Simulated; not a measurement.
This script makes an atomisation energy of BrCdF, SMILES [F][Cd][Br] with the Python package of the program (0.2.0).

The script, `brcdf.py`:
```python
"""Atomisation energy of BrCdF at the given geometry."""

from collections import Counter
from dataclasses import dataclass

import dft as az


@dataclass
class Options:
    basis: str = "def2-TZVP"
    xc: str = "r2scan0"


opts = Options()


def single_point(molecule, charge=0, unpaired=0):
    calc = molecule.calculation().basis(gaussian=opts.basis).functional(opts.xc)
    if charge:
        calc = calc.charge(charge)
    if unpaired:
        calc = calc.spin("collinear", total=unpaired)
    return calc.run(threads=1, backend="cpu").report["free_energy_ev"]

brcdf = (
    az.Crystal.molecule()
    .atom("F", (-0.0948, 1.8993, 0.1458))
    .atom("Cd", (-0.7446, 0.1308, -0.3904))
    .atom("Br", (0.8285, -2.0948, 0.2313))
)

# Hund ground states
unpaired = {"F": 1, "Cd": 0, "Br": 1}
counts = Counter(site.symbol for site in brcdf.cartesian_sites)
atom_energy = {s: single_point(az.Crystal.molecule().atom(s, (0, 0, 0)), 0, unpaired[s]) for s in counts}
whole = single_point(brcdf, 0, 0)
for s, e in atom_energy.items():
    print(f"{s:2s} x{counts[s]}  {e:14.5f} eV")
print(f"BrCdF: {whole:.5f} eV")
split = sum(counts[s] * e for s, e in atom_energy.items()) - whole
print(f"atomisation energy (no zero-point term): {23.060548 * split:.1f} kcal/mol, {split / sum(counts.values()):.3f} eV an atom")
```

What does it cost to take this molecule apart into atoms?

104.9 kcal/mol from the electronic energies, without the zero-point term.

The run itself:

```console
$ python brcdf.py
F  x1     -2713.54478 eV
Cd x1     -4566.01546 eV
Br x1    -70044.66948 eV
BrCdF: -77328.78025 eV
atomisation energy (no zero-point term): 104.9 kcal/mol, 1.517 eV an atom
```

Caveats:
- Total energies depend on the basis set; only differences at equal settings carry meaning.
- The geometry is a force-field or estimated start, not a minimum of this method, and the basis set is short of its limit. All parts are taken at fixed geometry, without zero-point energy.
- def2 sets replace the cores of elements past krypton by effective core potentials.
- The spin-orbit lowering of heavy atoms is left out.
- Hardware and time: 9.9 s on 1 thread of Arm Neoverse V1 (shared host), peak memory 0.31 GiB.
